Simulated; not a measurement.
# YbHf: a trial structure relaxed, part 2 of 2

Where does this trial cell of YbHf go when cell and atoms are let free?

DFT PBE, scalar-relativistic, plane waves, PAW. The steps go on from the part before.

## (4) Spin check on a coarse mesh

input.yaml reads:

```yaml
crystal:
  lattice:
    - [3.7348593781, 0.0, 0.0]
    - [0.0, 3.7348593781, 0.0]
    - [0.0, 0.0, 3.7348593781]
  atoms:
    - { symbol: Yb, position: [0.5, 0.5, 0.5], spin: 1.0 }
    - { symbol: Hf, position: [0.0, 0.0, 0.0] }
basis:
  ecutwfc: 420
kpoints:
  mp_grid: { grid: [6, 6, 6] }
hamiltonian:
  xc: pbe
scf:
  occupations: { method: gaussian, width: 0.1 }
  lower_state_search: "off"
output:
  forces: true
  stress: true
  eigenvalues: true
  populations: true
magnetization:
  spin_polarized: true
```

On the command line:

```sh
$ dft run input.yaml --threads 1 --pin off --max-ram 2560MiB --backend cpu --events-out ev --progress --plain --runs-dir out
```

What it wrote, cut to the lines that bear on the results:

```text
[...]
SCF converged after 30 iterations
Magnetization: 0.1952 μB (25.0976 up, 24.9024 down)
Absolute magnetization: 0.1972 μB (∫|ρ↑−ρ↓|, with the PAW one-centre terms)
Spin contamination: 0.0006 ħ² per cell (⟨S²⟩ above its minimum at these occupations)
Per-site moments (μB) at R_I (Å): [(0.03385445352645274, 1.3342242791613244), (0.0801774312053954, 1.3342242791613244)]
Free energy (F): -29515.463011 eV
[...]
E sigma→0 (E₀):  -29515.448392 eV
Entropy (-TS):   -0.029237 eV (-14.619 meV/atom)
Fermi energy:    15.982019 eV
[...]
--- Forces (eV/Å), atoms counted from 1 ---
  atom   1  Yb     0.00000000    -0.00000000    -0.00000000
  atom   2  Hf    -0.00000000    -0.00000000     0.00000000
[...]
--- Stress (GPa, compression-positive) ---
        0.073926       0.000000       0.000000
        0.000000       0.073926       0.000000
        0.000000       0.000000       0.073926
  P = ⅓ Tr σ = 0.0739 GPa (0.739 kbar)
--- Band table (eV; the first three rows and the last of 40) ---
[...]
--- Löwdin populations: 2 sites ---
  site symbol       q [e]    m [muB]
     0     Yb     24.4633     0.0690
     1     Hf     25.4651     0.1194
  spilling = 0.001430 (of n_electrons = 50.000000)
```

Wall time 12 s (1 thread of Arm Neoverse V2, shared host); peak memory 0.35 GiB.

By site:

```tsv
atom	moment in the atom's sphere (μB)	Löwdin electrons
Yb1	0.03	24.46
Hf2	0.08	25.47
```

The same cell is solved with trial moments on Yb. The largest site moment that stays is 0.08 μB and the cell's total 0.20 μB. The workflow keeps spin only above 0.25 μB on a site, so the next run goes without spin.

## (5) Full relaxation

The end of the coarse run is made exact in the group found at a tolerance of 0.06 Å and reduced to its primitive cell.

input.yaml reads:

```yaml
crystal:
  lattice:
    - [3.7348593781, 0.0, 0.0]
    - [0.0, 3.7348593781, 0.0]
    - [0.0, 0.0, 3.7348593781]
  atoms:
    - { symbol: Yb, position: [0.5, 0.5, 0.5] }
    - { symbol: Hf, position: [0.0, 0.0, 0.0] }
basis:
  ecutwfc: 420
kpoints:
  mp_grid: { grid: [16, 16, 16] }
hamiltonian:
  xc: pbe
scf:
  occupations: { method: gaussian, width: 0.1 }
output:
  forces: true
  stress: true
  eigenvalues: true
relax:
  adjacent_minimum: "off"
  f_tol: 0.01
  max_steps: 80
  cell: { stress_tol: 0.05 }
```

On the command line:

```sh
$ dft run input.yaml --threads 1 --pin off --max-ram 2560MiB --backend cpu --events-out ev --progress --plain --runs-dir out
```

What it wrote, cut to the lines that bear on the results:

```text
Warning: RAYON_NUM_THREADS=1 ignored (pool sized by the plan → 1); use --threads N
[...]
Pseudopotentials: kind: paw
Pseudopotential: Yb, paw, valence charge 24, recommended cutoff 420 eV (normal), Yb.paw
Pseudopotential: Hf, paw, valence charge 26, recommended cutoff 420 eV (normal), Hf.paw
Functional definition: PBE
[...]
Crystal: 2 atoms, lattice volume = 52.098 Å³
Basis set: ecut = 420 eV, 1021 PW (Γ), exchange–correlation on 50×50×50 points (8 copies of the dense FFT grid, shifted against one another)
Bands: 30, of which v1, the nominal top of the filled ones, is band 25 counted from 1 (24 counted from 0)
Symmetry: 48 space group operations
Space group: Pm-3m (ITA 221), of the structure as read, at distance tolerance 3.7e-5 Å
k-points: 165 of 4096
[...]
SCF iter   1: F=—  HF=-29515.491043 eV  |F-HF|=—  |Δ(HF+E_count)|=         —  Δρ=1.09e-2  dr2=1.27e-1  ethr=1.77e-3  ⟨swp⟩=5.4  Hψ=18540  notcnv=0
[...]
Fermi energy:    16.038697 eV
[...]
--- Forces (eV/Å), atoms counted from 1 ---
  atom   1  Yb    -0.00000000     0.00000000    -0.00000000
  atom   2  Hf    -0.00000000     0.00000000     0.00000000
[...]
--- Stress (GPa, compression-positive) ---
        0.034657      -0.000000      -0.000000
       -0.000000       0.034657       0.000000
       -0.000000       0.000000       0.034657
  P = ⅓ Tr σ = 0.0347 GPa (0.347 kbar)
--- Band table (eV; the first three rows and the last of 165) ---
[...]
--- Relaxed structure (2 steps of the walk, 2 accepted, 1 SCFs on fresh bases) ---
  F+E_penalty+E_count = -29515.47163807 eV   max|allowed force component| = 6.311e-30 eV/Å   (the final SCF, on the basis selected at the relaxed cell)
  cell:  # Å, volume = 51.9067 Å³
    - [3.7302780968715648, -1.2037062152420224e-35, -3.209883240645393e-35]
    - [-1.2037062152420224e-35, 3.7302780968715648, 0.0]
    - [-4.81482486096809e-35, 0.0, 3.7302780968715648]
  atoms:
    - { symbol: Yb, position: [0.5, 0.5, 0.5] }
    - { symbol: Hf, position: [0.0, -8.392957498141277e-39, -3.357182999256511e-38] }
```

Wall time 49 s (1 thread of Arm Neoverse V2, shared host); peak memory 0.5 GiB.

Step by step:

```csv
step,E - E(step 1) (eV/cell),largest force component (eV/Å),pressure (GPa),volume (Å³)
1,0.0000,0.0000,-0.16,52.10
2,-0.0001,0.0000,0.03,51.91
3,-0.0001,0.0000,0.03,51.91
```

Step 1 is the start. Step 3 repeats the geometry before it on a plane-wave basis chosen anew for that cell, so its energy need not be comparable with the rows above.

|  | before | after | change |
| --- | --- | --- | --- |
| a (Å) | 3.735 | 3.730 | -0.1 % |
| b (Å) | 3.735 | 3.730 | -0.1 % |
| c (Å) | 3.735 | 3.730 | -0.1 % |
| volume (Å³/atom) | 26.05 | 25.95 | -0.4 % |
| shortest distance (Å) | 3.234 | 3.231 | -0.1 % |
| space group (0.01 Å) | Pm-3m | Pm-3m | same |

Forces and stress were held to the start's 48 operations: a distortion of lower symmetry was not tested.

## (6) Changed: hubbard.sites [{species: Yb, l: f, u_eff: 6.0}], hubbard.double_counting fll, dr2_threshold 1.0e-08

input.yaml reads:

```yaml
crystal:
  lattice:
    - [3.7302780969, 0.0, 0.0]
    - [0.0, 3.7302780969, 0.0]
    - [0.0, 0.0, 3.7302780969]
  atoms:
    - { symbol: Yb, position: [0.5, 0.5, 0.5] }
    - { symbol: Hf, position: [0.0, 0.0, 0.0] }
basis:
  ecutwfc: 420
kpoints:
  mp_grid: { grid: [16, 16, 16] }
hamiltonian:
  xc: pbe
  hubbard: { sites: [{ species: Yb, l: f, u_eff: 6.0 }], double_counting: fll }
scf:
  occupations: { method: gaussian, width: 0.1 }
  convergence: { dr2_threshold: 1.0e-08 }
output:
  forces: true
  eigenvalues: true
  stress: true
```

On the command line:

```sh
$ dft run input.yaml --threads 1 --pin off --max-ram 2560MiB --backend cpu --events-out ev --progress --plain --runs-dir out
```

What it wrote, cut to the lines that bear on the results:

```text
Warning: output.stress: scf.convergence.dr2_threshold = 1e-8 eV is looser than the 2e-10 eV advised for a printed stress (1e-10 eV for each atom of the cell: 2). What an SCF threshold leaves in a stress goes as its square root, and in the free energy as the threshold itself, and one [...]
Warning: RAYON_NUM_THREADS=1 ignored (pool sized by the plan → 1); use --threads N
Yb: projections on atomic orbitals take those of the free atom [Kr 4d10] 4f14 5s2 5p6 5d0 6s2, of charge +0.00 (hamiltonian.pseudopotentials.projection_atoms); the dataset's partial waves leave at most 1.5e-4 of an orbital's norm unspanned inside its sphere
Hf: projections on atomic orbitals take those of the free atom [Kr 4d10] 4f14 5s2 5p6 5d2 6s2, of charge +0.00 (hamiltonian.pseudopotentials.projection_atoms); the dataset's partial waves leave at most 4.9e-5 of an orbital's norm unspanned inside its sphere
[...]
Pseudopotentials: kind: paw
Pseudopotential: Yb, paw, valence charge 24, recommended cutoff 420 eV (normal), Yb.paw
[...]
Bands: 30, of which v1, the nominal top of the filled ones, is band 25 counted from 1 (24 counted from 0)
Symmetry: 48 space group operations
Space group: Pm-3m (ITA 221), of the structure as read, at distance tolerance 3.7e-5 Å
k-points: 165 of 4096
[...]
SCF iter   1: F=—  HF=-29515.074459 eV  |F-HF|=—  |Δ(HF+E_count)|=         —  Δρ=4.05e-2  dr2=1.43e0  ethr=2.88e-3  ⟨swp⟩=1.0  Hψ=24726  notcnv=0
[...]
SCF iter  13: F=-29514.780933 eV  HF=-29514.780933 eV  |F-HF|=2.40e-10  |Δ(HF+E_count)|=   2.66e-9  Δρ=7.33e-7  dr2=2.53e-10  ethr=5.34e-12  ⟨swp⟩=5.6  Hψ=21651  notcnv=0
[...]
SCF converged after 13 iterations
Free energy (F): -29514.780933 eV
[...]
E sigma→0 (E₀):  -29514.771856 eV
Entropy (-TS):   -0.018154 eV (-9.077 meV/atom)
Fermi energy:    15.956703 eV
[...]
--- Forces (eV/Å), atoms counted from 1 ---
  atom   1  Yb     0.00000000     0.00000000     0.00000000
  atom   2  Hf     0.00000000     0.00000000    -0.00000000
[...]
--- Stress (GPa, compression-positive) ---
        2.402571      -0.000000       0.000000
        0.000000       2.402571       0.000000
        0.000000       0.000000       2.402571
  P = ⅓ Tr σ = 2.4026 GPa (24.026 kbar)
--- Band table (eV; the first three rows and the last of 165) ---
[...]
Occupation matrices written to <dir>
```

It took 28 s on 1 thread of Arm Neoverse V2, shared host; peak memory 0.66 GiB.

```tsv
run	ending	energy change	pressure (GPa)	gap (eV)	force (eV/Å)	cycles	time
step 5	converged	0	0.0	0.00	0.00	-	49 s
variant	converged	+345.4 meV/atom (U changed: no physical gain or loss)	2.4	0.00	0.00	13	28 s
```

Changing the Hubbard U and convergence setting moves the energy by +345.4 meV/atom, and the pressure goes from 0.0 to 2.4 GPa. The U term adds an energy of its own, so the shift says nothing about which run is better.

## (7) Outcome

The summary covers parts 1 to 2. Changes of volume or cell count from the first structure of part 1.

```
                              quantity                                                                      value
symmetry at the end (tolerance 0.05 Å)                                                space group Pm-3m (No. 221)
                     conventional cell  a = 3.730 Å, b = 3.730 Å, c = 3.730 Å, α = 90.00°, β = 90.00°, γ = 90.00°
                                volume                                                              25.95 Å³/atom
              energy over the elements                                                              +0.46 eV/atom
                       gap on the mesh                                                               none (metal)
```

The space group Pm-3m (No. 221) is kept, and the volume per atom grows by 22.7 % from the first guess. With a positive formation energy it can't be a ground state. No finished test with a distortion of lower symmetry is shown, so the end may be a saddle point. Spin-orbit coupling is left out for Hf, Yb. Other magnetic orders were not searched.
